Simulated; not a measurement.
# Monolayer CoCl2 (1H type, a generated structure): simulated STM, part 2 of 3

Aim: relax monolayer CoCl2 (1H type, a generated structure), then simulate its STM images at several biases.

DFT PBE+D3(BJ), scalar-relativistic, plane waves, PAW. The steps go on from the part before.

## (4) Relaxing the atoms

The input, input.yaml:

```yaml
crystal:
  lattice:
    - [3.3398204135, 0.0, 0.0]
    - [-1.6699102067, 2.8923693222, 0.0]
    - [0.0, 0.0, 20.9867106102]
  atoms:
    - { symbol: Co, position: [0.0, 0.0, 0.4999999997], spin: 2.68 }
    - { symbol: Cl, position: [0.3333333333, 0.6666666667, 0.5711571877], spin: 0.24 }
    - { symbol: Cl, position: [0.3333333333, 0.6666666667, 0.4288428123], spin: 0.24 }
basis:
  ecutwfc: 420.0
  fft_grid_basis: typed
kpoints:
  mp_grid: { grid: [9, 9, 1] }
hamiltonian:
  xc: pbe
  dispersion: d3bj
  pseudopotentials: { kind: paw }
scf:
  occupations: { method: gaussian, width: 0.05 }
output:
  forces: true
  eigenvalues: true
  populations: true
efield:
  axis: 3
  dipole_correction: true
  ramp_width: 0.04
magnetization:
  spin_polarized: true
relax:
  adjacent_minimum: "off"
  f_tol: 0.04
  max_steps: 40
```

On the command line:

```bash
> dft run input.yaml --threads 1 --pin off --max-ram 2211MiB --backend cpu --events-out ev --progress --plain --runs-dir out
```

Log:

```text
Warning: RAYON_NUM_THREADS=1 ignored (pool sized by the plan → 1); use --threads N
Engine: dft, aarch64-unknown-linux-gnu
Pseudopotentials: kind: paw
Pseudopotential: Co, paw, valence charge 17, recommended cutoff 420 eV (normal), Co.paw
Pseudopotential: Cl, paw, valence charge 7, recommended cutoff 420 eV (normal), Cl.paw
Functional definition: PBE
  parameter kappa = 0.804
  parameter beta = 0.06672455060314922
  exchange = pbe_x(kappa = kappa, mu = beta*pi^2/3)
  correlation = pbe_c(beta = beta)
Crystal: 3 atoms, lattice volume = 202.732 Å³
Basis set: ecut = 420 eV, 4031 PW (Γ), exchange–correlation on 48×48×288 points (8 copies of the dense FFT grid, shifted against one another)
Bands: 22, of which v1, the nominal top of the filled ones, is band 16 counted from 1 (15 counted from 0)
Symmetry: 6 space group operations
k-points: 12 of 81 (time reversal used)
Non-local potential: Co, projectors of the file, l = 0: 3, l = 1: 2, l = 2: 3, l = 3: 1
Non-local potential: Cl, projectors of the file, l = 0: 2, l = 1: 2, l = 2: 2
PAW form: soft (Blöchl's): semilocal exchange-correlation on the pseudo side does not see the compensation charge
PAW one-centre angular grid: Co, 590 points (default); XC on 64 Gauss nodes
PAW one-centre angular grid: Cl, 110 points (default); XC on 64 Gauss nodes
Initial density: superposition of atomic densities (neutral atoms: chi_scale 0, normalization atom)
Starting moments: Σ|m| = 3.16 μB on 3 of 3 sites
Initial wavefunctions: pseudopotential atomic-orbital guess
Functional: x = pbe(κ = 0.804, μ = 0.2195149727645171), c = pbe(β = 0.06672455060314922)
iter 1 solved again at ethr=1.15e-3 eV; its pass at ethr=3.10e-3 eV (dr2=3.55e-1 eV) is discarded
SCF iter   1: F=—  HF=-7285.296658 eV  |F-HF|=—  |Δ(HF+E_count)|=         —  Δρ=1.57e-2 (↑1.09e-2 ↓1.57e-2)  dr2=3.57e-1  dr2_m=1.69e-1  M=3.000 μB ∫|m|=3.029 μB  β_m=1.00  ethr=1.15e-3  p=-0.000 e·Å  D=-1.87e-13 V/Å  ΔV_dip=0.00 eV  dr2_dipole=8.53e-12  V_vac-E_F(+/−)=5.12/5.12 eV  ⟨swp⟩=1.0  Hψ=3950  notcnv=0
Mixer restart at iter 1: flushing history
efield: sawtooth ramp at fractional position 0.9800 (placed from the atoms, in the widest stretch of the axis that holds none; the zero of the levels goes with the place), width 0.0400; the density the first Hamiltonian is built on has a dipole p = -0.000 e·Å; the dipole correction subtracts the counter field D = -1.87e-13 V/Å, which shifts the + side's vacuum level by +0.00 eV against the − side's; the planar-averaged density in the ramp window peaks in size at 5.4e-6 e/Å³
preconditioner: auto → LDOS  [metal: Δε(μ)=0.020 eV  Ē_g=10.494 eV  σ=0.050 eV  W_gap=0.22  n_scr=12 (ndim 8)  ℏωp=12.5 eV  f_vac=0.696  D(μ)=7.28/eV (n_scr^D=70)]
spin=Collinear: LDOS preconditioning applied to the charge; magnetization (m = ρ↑ − ρ↓) channel mixes plain (no charge-response kernel on spin).
SCF iter   2: F=—  HF=-7286.112842 eV  |F-HF|=—  |Δ(HF+E_count)|=   8.16e-1  Δρ=6.99e-3 (↑5.85e-3 ↓6.99e-3)  dr2=9.67e-2  dr2_m=3.16e-3  M=3.000 μB ∫|m|=3.055 μB  β_m=0.39  ethr=1.15e-3  p=-0.000 e·Å  D=-8.46e-8 V/Å  ΔV_dip=0.00 eV  dr2_dipole=1.98e-13  V_vac-E_F(+/−)=5.13/5.13 eV  ⟨swp⟩=2.9  Hψ=986  notcnv=0
density mixer auto → msr1: a metal under ldos (density of states about μ 1.27 of a free-electron gas's, 12 screened modes)
SCF iter   3: F=—  HF=-7286.732115 eV  |F-HF|=—  |Δ(HF+E_count)|=         —  Δρ=6.18e-3 (↑6.18e-3 ↓2.63e-3)  dr2=3.99e-2  dr2_m=1.72e-2  M=3.000 μB ∫|m|=3.071 μB  β_m=0.39  ethr=3.12e-4  p=-0.000 e·Å  D=-3.58e-7 V/Å  ΔV_dip=0.00 eV  dr2_dipole=1.21e-11  V_vac-E_F(+/−)=5.26/5.26 eV  ⟨swp⟩=3.7  Hψ=1234  notcnv=0  defer=36
SCF iter   4: F=—  HF=-7286.846986 eV  |F-HF|=—  |Δ(HF+E_count)|=   1.15e-1  Δρ=3.87e-3 (↑3.87e-3 ↓2.07e-3)  dr2=2.60e-2  dr2_m=5.14e-3  M=3.000 μB ∫|m|=3.063 μB  β_m=0.66  ethr=1.29e-4  p=0.000 e·Å  D=3.18e-7 V/Å  ΔV_dip=-0.00 eV  dr2_dipole=1.44e-12  V_vac-E_F(+/−)=5.38/5.38 eV  ⟨swp⟩=2.1  Hψ=650  notcnv=0  defer=40
SCF iter   5: F=—  HF=-7286.927572 eV  |F-HF|=—  |Δ(HF+E_count)|=   8.06e-2  Δρ=1.21e-3 (↑1.21e-3 ↓6.78e-4)  dr2=4.08e-3  dr2_m=7.33e-4  M=3.000 μB ∫|m|=3.054 μB  β_m=0.83  ethr=8.39e-5  p=-0.000 e·Å  D=-5.74e-7 V/Å  ΔV_dip=0.00 eV  dr2_dipole=3.23e-12  V_vac-E_F(+/−)=5.69/5.69 eV  ⟨swp⟩=2.0  Hψ=913  notcnv=0  defer=40
SCF iter   6: F=—  HF=-7286.931838 eV  |F-HF|=—  |Δ(HF+E_count)|=   4.27e-3  Δρ=1.54e-4 (↑1.53e-4 ↓1.54e-4)  dr2=1.04e-4  dr2_m=1.72e-5  M=3.000 μB ∫|m|=3.055 μB  β_m=0.78  ethr=1.32e-5  p=0.000 e·Å  D=1.69e-6 V/Å  ΔV_dip=-0.00 eV  dr2_dipole=2.41e-11  V_vac-E_F(+/−)=5.79/5.79 eV  ⟨swp⟩=2.9  Hψ=886  notcnv=0  defer=40
SCF iter   7: F=—  HF=-7286.931902 eV  |F-HF|=—  |Δ(HF+E_count)|=   6.39e-5  Δρ=1.06e-4 (↑5.04e-5 ↓1.06e-4)  dr2=3.64e-5  dr2_m=4.00e-6  M=3.000 μB ∫|m|=3.056 μB  β_m=0.68  ethr=3.34e-7  p=-0.000 e·Å  D=-1.73e-7 V/Å  ΔV_dip=0.00 eV  dr2_dipole=5.34e-13  V_vac-E_F(+/−)=5.80/5.80 eV  ⟨swp⟩=2.6  Hψ=1163  notcnv=0  defer=40
SCF iter   8: F=-7286.931910 eV  HF=-7286.931905 eV  |F-HF|=4.26e-6  |Δ(HF+E_count)|=   3.06e-6  Δρ=4.61e-5 (↑3.01e-5 ↓4.61e-5)  dr2=9.38e-7  dr2_m=2.45e-6  M=3.000 μB ∫|m|=3.056 μB  ethr=1.18e-7  p=-0.000 e·Å  D=-5.34e-8 V/Å  ΔV_dip=0.00 eV  dr2_dipole=4.98e-14  V_vac-E_F(+/−)=5.80/5.80 eV  ⟨swp⟩=9.6  Hψ=2808  notcnv=0
WARN: dispersion: an atom stands within reach of a switch of its C6 between two reference coordination numbers of its element: through that C6 alone, e_disp changes by 0.025 eV or more while the distances to its neighbours run over a stretch of 0.05 Å that contains this geometry (sites counted from 0 in the run's list of atoms or, in a supercell that it derives, in that cell's: here a list of 3) — site 0 (Co): coordination number 5.076 (about 4.69 to 5.46 with every neighbour 0.05 Å farther or nearer), switch near 5.352 between the references 2.926 (weight 1.00) and 7.779 (weight 0.00), e_disp changing by some 0.04 eV. This is how the published method behaves, and the energy and the forces stay consistent. Where you compare this geometry's total energy with another's, compare their components.e_disp too, and, where the geometries are yours to choose, keep both on one side of the switch, which a site's coordination number tells: a relaxation that ends in reach of it can search the other side under relax.adjacent_minimum: search, except where no move that the cell, the constraints and the symmetry allow carries the atom there
SCF 1 converged in 8 iterations: F = -7286.931910 eV  dr2 = 9.38e-7
relax step   1: F+E_penalty+E_count = -7286.93190955 eV  Δ(F+E_penalty+E_count) = +0.000e0 eV  max|allowed force component| = 2.964e-3 eV/Å  Δτ_max = 0.0000 Å  (8 SCF iters, dr2 threshold 4.00e-5 eV, accepted)
Initial density: handed on by an earlier stage of this run
Starting moments: Σ|m| = 3.16 μB on 3 of 3 sites; this step starts from the density that it was given
Initial wavefunctions: those handed on with the density
iter 1 solved again at ethr=5.38e-9 eV; its pass at ethr=3.10e-3 eV (dr2=1.67e-6 eV) is discarded
SCF iter   1: F=—  HF=-7286.931904 eV  |F-HF|=—  |Δ(HF+E_count)|=         —  Δρ=3.33e-5 (↑3.33e-5 ↓2.16e-5)  dr2=1.67e-6  dr2_m=9.42e-7  M=3.000 μB ∫|m|=3.056 μB  β_m=1.00  ethr=5.38e-9  p=-0.000 e·Å  D=-5.34e-8 V/Å  ΔV_dip=0.00 eV  dr2_dipole=1.07e-16  V_vac-E_F(+/−)=5.80/5.80 eV  ⟨swp⟩=1.0  Hψ=1632  notcnv=0
efield: sawtooth ramp at fractional position 0.9800 (handed on by an earlier solve), width 0.0400; the density the first Hamiltonian is built on has a dipole p = -0.000 e·Å; the dipole correction subtracts the counter field D = -5.34e-8 V/Å, which shifts the + side's vacuum level by +0.00 eV against the − side's; the planar-averaged density in the ramp window peaks in size at 1.2e-5 e/Å³
preconditioner: auto → none  [insulator: Δε(μ)=0.070 eV  Ē_g=10.730 eV  σ=0.050 eV  W_gap=0.64  n_scr=12 (ndim 8)  ℏωp=12.5 eV  f_vac=0.700  D(μ)=4.25/eV (n_scr^D=12)  ε∞_Penn≈2.4]
SCF iter   2: F=—  HF=-7286.931905 eV  |F-HF|=—  |Δ(HF+E_count)|=   1.53e-6  Δρ=1.07e-5 (↑5.42e-6 ↓1.07e-5)  dr2=1.92e-7  dr2_m=3.58e-8  M=3.000 μB ∫|m|=3.056 μB  β_m=1.00  ethr=5.38e-9  p=-0.000 e·Å  D=-4.92e-8 V/Å  ΔV_dip=0.00 eV  dr2_dipole=5.80e-15  V_vac-E_F(+/−)=5.80/5.80 eV  ⟨swp⟩=2.0  Hψ=831  notcnv=0  κ⁻¹=1.0e0(r=1)
density mixer auto → broyden: gapped, with few screened modes (density of states about μ 1.12 of a free-electron gas's, 12 screened modes)
SCF iter   3: F=—  HF=-7286.931907 eV  |F-HF|=—  |Δ(HF+E_count)|=   1.61e-6  Δρ=7.84e-6 (↑4.07e-6 ↓7.84e-6)  dr2=9.89e-8  dr2_m=1.82e-8  M=3.000 μB ∫|m|=3.056 μB  β_m=1.00  ethr=6.19e-10  p=-0.000 e·Å  D=-2.24e-8 V/Å  ΔV_dip=0.00 eV  dr2_dipole=5.33e-15  V_vac-E_F(+/−)=5.80/5.80 eV  ⟨swp⟩=2.2  Hψ=759  notcnv=0  κ⁻¹=7.5e-3(r=2)
SCF iter   4: F=—  HF=-7286.931909 eV  |F-HF|=—  |Δ(HF+E_count)|=   2.10e-6  Δρ=4.59e-6 (↑2.50e-6 ↓4.59e-6)  dr2=5.43e-8  dr2_m=5.34e-9  M=3.000 μB ∫|m|=3.056 μB  β_m=1.00  ethr=3.19e-10  p=0.000 e·Å  D=3.97e-8 V/Å  ΔV_dip=-0.00 eV  dr2_dipole=2.79e-14  V_vac-E_F(+/−)=5.80/5.80 eV  ⟨swp⟩=2.0  Hψ=889  notcnv=0  κ⁻¹=1.2e-3(r=3)
SCF iter   5: F=—  HF=-7286.931910 eV  |F-HF|=—  |Δ(HF+E_count)|=   1.00e-6  Δρ=2.06e-6 (↑1.27e-6 ↓2.06e-6)  dr2=1.91e-8  dr2_m=1.42e-9  M=3.000 μB ∫|m|=3.056 μB  β_m=1.00  ethr=1.75e-10  p=-0.000 e·Å  D=-8.79e-8 V/Å  ΔV_dip=0.00 eV  dr2_dipole=9.67e-14  V_vac-E_F(+/−)=5.80/5.80 eV  ⟨swp⟩=2.1  Hψ=931  notcnv=0  defer=18  κ⁻¹=2.1e-4(r=4)
SCF iter   6: F=—  HF=-7286.931910 eV  |F-HF|=—  |Δ(HF+E_count)|=   1.25e-7  Δρ=7.62e-7 (↑6.54e-7 ↓7.62e-7)  dr2=3.01e-9  dr2_m=2.16e-10  M=3.000 μB ∫|m|=3.056 μB  β_m=1.00  ethr=6.17e-11  p=0.000 e·Å  D=2.23e-7 V/Å  ΔV_dip=-0.00 eV  dr2_dipole=7.50e-13  V_vac-E_F(+/−)=5.80/5.80 eV  ⟨swp⟩=2.5  Hψ=1031  notcnv=0  defer=18  κ⁻¹=1.2e-4(r=5)
iter 7 did not close the SCF: its close was put off until two iterations running show no level that it waits for move by more than its bar (scf_convergence_deferred on its scf_iter line)
SCF iter   7: F=-7286.931910 eV  HF=-7286.931910 eV  |F-HF|=1.85e-8  |Δ(HF+E_count)|=   9.24e-8  Δρ=3.32e-6 (↑2.05e-7 ↓3.32e-6)  dr2=2.74e-8  dr2_m=4.68e-9  M=3.000 μB ∫|m|=3.056 μB  β_m=1.00  ethr=9.72e-12  p=-0.000 e·Å  D=-3.07e-7 V/Å  ΔV_dip=0.00 eV  dr2_dipole=2.01e-12  V_vac-E_F(+/−)=5.80/5.80 eV  ⟨swp⟩=6.6  Hψ=2256  notcnv=0  κ⁻¹=3.3e-5(r=6)
iter 8 did not close the SCF: its close was put off until two iterations running show no level that it waits for move by more than its bar (scf_convergence_deferred on its scf_iter line)
SCF iter   8: F=-7286.931910 eV  HF=-7286.931910 eV  |F-HF|=3.62e-9  |Δ(HF+E_count)|=  8.44e-10  Δρ=1.82e-6 (↑1.26e-7 ↓1.82e-6)  dr2=8.25e-9  dr2_m=1.42e-9  M=3.000 μB ∫|m|=3.056 μB  β_m=1.00  ethr=9.72e-12  p=0.000 e·Å  D=1.36e-7 V/Å  ΔV_dip=-0.00 eV  dr2_dipole=3.59e-13  V_vac-E_F(+/−)=5.80/5.80 eV  ⟨swp⟩=2.9  Hψ=1575  notcnv=0  κ⁻¹=8.6e-6(r=7)
SCF iter   9: F=-7286.931910 eV  HF=-7286.931910 eV  |F-HF|=1.36e-9  |Δ(HF+E_count)|=  1.46e-10  Δρ=7.95e-7 (↑7.59e-8 ↓7.95e-7)  dr2=1.51e-9  dr2_m=2.74e-10  M=3.000 μB ∫|m|=3.056 μB  ethr=9.72e-12  p=-0.000 e·Å  D=-1.31e-7 V/Å  ΔV_dip=0.00 eV  dr2_dipole=3.62e-13  V_vac-E_F(+/−)=5.80/5.80 eV  ⟨swp⟩=2.5  Hψ=1535  notcnv=0
WARN: dispersion: an atom stands within reach of a switch of its C6 between two reference coordination numbers of its element: through that C6 alone, e_disp changes by 0.025 eV or more while the distances to its neighbours run over a stretch of 0.05 Å that contains this geometry (sites counted from 0 in the run's list of atoms or, in a supercell that it derives, in that cell's: here a list of 3) — site 0 (Co): coordination number 5.076 (about 4.69 to 5.46 with every neighbour 0.05 Å farther or nearer), switch near 5.352 between the references 2.926 (weight 1.00) and 7.779 (weight 0.00), e_disp changing by some 0.04 eV. This is how the published method behaves, and the energy and the forces stay consistent. Where you compare this geometry's total energy with another's, compare their components.e_disp too, and, where the geometries are yours to choose, keep both on one side of the switch, which a site's coordination number tells: a relaxation that ends in reach of it can search the other side under relax.adjacent_minimum: search, except where no move that the cell, the constraints and the symmetry allow carries the atom there
SCF 2 converged in 9 iterations: F = -7286.931910 eV  dr2 = 1.51e-9
relax step   2: F+E_penalty+E_count = -7286.93191011 eV  Δ(F+E_penalty+E_count) = -5.610e-7 eV  max|allowed force component| = 2.622e-3 eV/Å  Δτ_max = 0.0000 Å  (9 SCF iters, accepted)
SCF converged after 9 iterations
Stability not checked: this state was not tested for a lower state beside it, because the mixer in use, unlike msr1, does not test its closes by its own steps (another_mixer; see scf.mixing.algorithm and scf.lower_state_search)
Magnetization: 3.0000 μB (17.0000 up, 14.0000 down)
Absolute magnetization: 3.0557 μB (∫|ρ↑−ρ↓|, with the PAW one-centre terms)
Spin contamination: 0.0097 ħ² per cell (⟨S²⟩ above its minimum at these occupations)
Per-site moments (μB) at R_I (Å): [(2.434268403968226, 1.006047121569716), (0.21926113858631108, 1.006047124750165), (0.21926101740004766, 1.006047121569716)]
Free energy (F): -7286.931910 eV
Harris-Foulkes:  -7286.931910 eV  (|F-HF|=1.36e-9)
Internal energy: -7286.926594 eV  (E = F + TS)
E sigma→0 (E₀):  -7286.929252 eV
Entropy (-TS):   -0.005316 eV (-1.772 meV/atom)
Fermi energy:    -2.196335 eV
Dipole field:    D = 0.000001 V/Å  (p = 0.000001 e·Å, saw-weighted, corrected)
Work function:   Φ+ = 5.7975 eV   Φ− = 5.7975 eV
Levels:          The Fermi level and band energies are counted from a zero that moves with the ramp; work functions are not
--- Per-component energies (eV) ---
  E_band       = -734.538635
  E_kinetic    = 765.851024
  E_local      = -25345.662979  (includes V_loc(G=0)·N_el)
  E_nonlocal   = 522.472943
  E_hartree    = 12126.880532
  E_xc         = -368.912675
  E_vxc        = -443.438258  (∫ρ·V_xc dr)
  E_paw        = -2837.657226  (= ΣΔE_a)
  E_vpaw       = -487.527020  (= ΣTr[D̂ρ^β])
  E_aug_tail   = 0.000278  (compensation charges beyond the density's cutoff)
  E_efield     = 0.000000  (sawtooth field / dipole correction)
  E_vefield    = 0.000000  (∫n·V_field dr)
  E_ewald      = 7850.668472
  E_disp       = -0.566962  (pairwise vdW)
  E_smearing   = -0.005316  (= −TS)
  E_closure    = -0.000000  (closes the sum)
  Σ components = -7286.931910   (vs F -7286.931910, Δ=0.00e0)
--- Forces (eV/Å), atoms counted from 1 ---
  atom   1  Co     0.00000000     0.00000000     0.00000136
  atom   2  Cl     0.00000000     0.00000000     0.00262029
  atom   3  Cl     0.00000000     0.00000000    -0.00262169
  max |Σ_I F_I| component: 3.86e-8 eV/Å
--- Band table (eV; the first three rows and the last of 24) ---
  k-point 0 ↑: bands = ["-98.9921", "-62.2787", "-62.2787", "-62.2537", "-18.7814", "-18.0147", "-8.3666", "-6.2198", "-6.2198", "-6.0310", "-6.0310", "-5.2643", "-4.4025", "-3.4698", "-3.4698", "-3.3497", "-3.3497", "1.1338", "3.1231", "3.2963", "4.0359", "4.3913"]
  k-point 1 ↑: bands = ["-98.9920", "-62.2795", "-62.2789", "-62.2536", "-18.6915", "-17.9460", "-8.2529", "-6.4652", "-6.2280", "-6.1709", "-6.1248", "-5.1381", "-4.5127", "-3.7642", "-3.5741", "-3.4842", "-3.4325", "1.6102", "3.3756", "3.4826", "4.2305", "4.7932"]
  k-point 2 ↑: bands = ["-98.9918", "-62.2816", "-62.2795", "-62.2533", "-18.4511", "-17.7636", "-7.9611", "-7.1412", "-6.6569", "-6.3436", "-6.0368", "-5.2592", "-4.7829", "-3.9459", "-3.8190", "-3.8110", "-3.3542", "2.4045", "3.8308", "4.0157", "4.6976", "5.1359"]
  k-point 11 ↓: bands = ["-96.0834", "-59.4668", "-59.4662", "-59.3561", "-17.5115", "-16.9637", "-7.5064", "-7.0994", "-6.8732", "-6.8414", "-6.4227", "-4.8321", "-2.9068", "-2.8793", "-1.8892", "-1.1212", "-1.0090", "3.1623", "3.4929", "7.3277", "7.3681", "7.6092"]
--- Relaxed structure (2 steps of the walk, 2 accepted, 0 SCFs on fresh bases) ---
  F+E_penalty+E_count = -7286.93191011 eV   max|allowed force component| = 2.622e-3 eV/Å
  atoms:
    - { symbol: Co, position: [0.0, -2.8783559898885975e-17, 0.4999999996999999] }
    - { symbol: Cl, position: [0.33333333333333337, 0.6666666666666667, 0.5711571877] }
    - { symbol: Cl, position: [0.33333333333333337, 0.6666666666666667, 0.42884281229999993] }
--- Löwdin populations: 3 sites ---
  site symbol       q [e]    m [muB]
     0     Co     16.0641     2.4189
     1     Cl      7.3672     0.2999
     2     Cl      7.3672     0.2999
  spilling = 0.006497 (of n_electrons = 31.000000)
```

It took 46 s on 1 thread of Arm Neoverse N1, shared host; peak memory 0.44 GiB.

Relaxation path:

```csv
step,energy from step 1 (eV/cell),largest force component (eV/Å)
1,0.0000,0.0030
2,0.0000,0.0026
```

Step 1 is the start.

Read from this run: work function 5.80 eV.

[end of part 2 of 3]
